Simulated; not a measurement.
# HfGa3: a trial structure relaxed

Where does HfGa3 go from the start given, BiF3 (D0_3) type (Fm-3m, No. 225)?

Program: an electronic-structure code. Level of theory: DFT PBE, scalar-relativistic, plane waves, PAW. These are calculated values, not measurements.

1 further run of the same task is left out (it didn't finish).

## (1) The structure to begin with

The structure is cubic, space group Fm-3m (No. 225). The conventional cell has a = 6.628 Å, b = 6.628 Å, c = 6.628 Å, α = 90.00°, β = 90.00°, γ = 90.00°. Hf (site symmetry m-3m) has 8 Ga at 2.87 Å as nearest neighbours. Around Ga (site symmetry m-3m) lie 8 Ga at 2.87 Å. Ga (site symmetry -43m) has 4 Hf at 2.87 Å and 4 Ga at 2.87 Å as nearest neighbours.

Structure file:

```cif
data_structure
_symmetry_space_group_name_H-M 'Fm-3m'
_symmetry_Int_Tables_number 225
_cell_length_a 6.6275
_cell_length_b 6.6275
_cell_length_c 6.6275
_cell_angle_alpha 90.000
_cell_angle_beta 90.000
_cell_angle_gamma 90.000
_cell_volume 291.11
loop_
_atom_site_label
_atom_site_type_symbol
_atom_site_symmetry_multiplicity
_atom_site_Wyckoff_symbol
_atom_site_fract_x
_atom_site_fract_y
_atom_site_fract_z
_atom_site_occupancy
Hf1 Hf 4 a 0.00000 0.00000 0.00000 1
Ga1 Ga 4 b 0.50000 0.00000 0.00000 1
Ga2 Ga 8 c 0.25000 0.75000 0.75000 1
```

## (2) Probe: one point at the start

Contents of input.yaml:

```yaml
crystal:
  lattice:
    - [0.0, 3.3137621918, 3.3137621918]
    - [3.3137621918, 0.0, 3.3137621918]
    - [3.3137621918, 3.3137621918, 0.0]
  atoms:
    - { symbol: Hf, position: [0.0, 0.0, 0.0] }
    - { symbol: Ga, position: [0.5, 0.5, 0.5] }
    - { symbol: Ga, position: [0.25, 0.25, 0.25] }
    - { symbol: Ga, position: [0.75, 0.75, 0.75] }
basis:
  ecutwfc: 420
kpoints:
  mp_grid: { grid: [6, 6, 6] }
hamiltonian:
  xc: pbe
scf:
  occupations: { method: gaussian, width: 0.1 }
  lower_state_search: "off"
output:
  forces: true
  stress: true
  eigenvalues: true
```

On the command line:

```sh
$ dft run input.yaml --threads 1 --pin off --max-ram 2560MiB --backend cpu --events-out ev --progress --plain --runs-dir out
```

The program printed:

```text
[... 33 lines left out ...]
SCF 1 converged in 7 iterations: F = -27070.157444 eV  dr2 = 3.08e-9
SCF converged after 7 iterations
Free energy (F): -27070.157444 eV
Harris-Foulkes:  -27070.157444 eV  (|F-HF|=2.08e-9)
Internal energy: -27070.150657 eV  (E = F + TS)
E sigma→0 (E₀):  -27070.154050 eV
Entropy (-TS):   -0.006788 eV (-1.697 meV/atom)
Fermi energy:    14.232314 eV
--- Per-component energies (eV) ---
  E_band       = -70.612471
  E_kinetic    = 771.475119
  E_local      = -10593.381525  (includes V_loc(G=0)·N_el)
  E_nonlocal   = 22.038113
  E_hartree    = 4983.010443
  E_xc         = -510.065861
  E_vxc        = -443.257167  (∫ρ·V_xc dr)
  E_paw        = -12883.802935  (= ΣΔE_a)
  E_vpaw       = 206.495388  (= ΣTr[D̂ρ^β])
  E_aug_tail   = -0.000445  (compensation charges beyond the density's cutoff)
  E_ewald      = -8859.423566
  E_smearing   = -0.006788  (= −TS)
  E_closure    = 0.000000  (closes the sum)
  Σ components = -27070.157444   (vs F -27070.157444, Δ=0.00e0)
--- Forces (eV/Å), atoms counted from 1 ---
  atom   1  Hf    -0.00000000     0.00000000     0.00000000
  atom   2  Ga     0.00000000    -0.00000000    -0.00000000
  atom   3  Ga    -0.00000000    -0.00000000     0.00000000
  atom   4  Ga     0.00000000     0.00000000    -0.00000000
  max |Σ_I F_I| component: 1.85e-17 eV/Å
--- Stress (GPa, compression-positive) ---
        3.284103      -0.000000       0.000000
        0.000000       3.284103      -0.000000
       -0.000000      -0.000000       3.284103
  P = ⅓ Tr σ = 3.2841 GPa (32.841 kbar)
--- Band table (eV; the first three rows and the last of 16) ---
  k-point 0: bands = ["-48.6067", "-17.2660", "-17.2660", "-17.2660", "-0.8370", "-0.8370", "-0.7981", "-0.7981", "-0.7981", "-0.6635", "-0.6635", "-0.6635", "-0.5858", "-0.5858", "-0.5354", "-0.5354", "-0.5354", "-0.5052", "-0.5052", "1.4036", "1.4036", "1.4036", "1.4145", "1.4172", "1.4172", "1.4172", "3.1062", "11.5021", "11.5021", "11.5021", "11.6345", "13.7519", "14.4739", "14.4739", "14.5097", "14.5097", "14.5097", "18.0815", "18.0815"]
  k-point 1: bands = ["-48.6067", "-17.2694", "-17.2665", "-17.2665", "-0.8214", "-0.8214", "-0.8079", "-0.8067", "-0.8067", "-0.6568", "-0.6568", "-0.6475", "-0.5872", "-0.5872", "-0.5488", "-0.5416", "-0.5416", "-0.5085", "-0.5085", "1.4038", "1.4045", "1.4045", "1.4168", "1.4170", "1.4170", "1.4172", "3.4250", "9.6157", "11.5222", "11.5222", "12.1875", "13.4625", "13.4625", "13.8522", "16.0043", "16.0708", "16.0708", "16.8970", "17.5013"]
  k-point 2: bands = ["-48.6066", "-17.2761", "-17.2675", "-17.2675", "-0.8226", "-0.8226", "-0.8152", "-0.7864", "-0.7864", "-0.6417", "-0.6417", "-0.6130", "-0.5953", "-0.5953", "-0.5928", "-0.5551", "-0.5551", "-0.5155", "-0.5155", "1.4039", "1.4062", "1.4062", "1.4169", "1.4169", "1.4173", "1.4218", "4.3560", "7.6328", "11.3394", "11.3394", "11.5610", "13.5565", "13.5565", "13.9272", "15.9407", "15.9407", "16.3919", "18.0720", "18.0720"]
  k-point 15: bands = ["-48.6065", "-17.2771", "-17.2728", "-17.2708", "-0.8344", "-0.8317", "-0.8185", "-0.7986", "-0.7440", "-0.6568", "-0.6464", "-0.6322", "-0.6110", "-0.6011", "-0.5738", "-0.5622", "-0.5292", "-0.5283", "-0.5040", "1.4050", "1.4070", "1.4083", "1.4154", "1.4164", "1.4176", "1.4264", "6.8401", "6.9316", "7.6751", "9.4895", "12.0811", "13.9277", "13.9772", "14.6675", "15.5356", "16.5932", "18.3938", "18.5818", "19.7020"]
```

Wall time 3 s (1 thread of Arm Neoverse V1, shared host); peak memory 0.35 GiB.

The probe gives pressure 3.3 GPa, largest force 0.00 eV/Å, gap on this mesh none (metal). The gap decides the next run's mesh: 12×12×12 points.

(Part 1 of 2 ends here.)
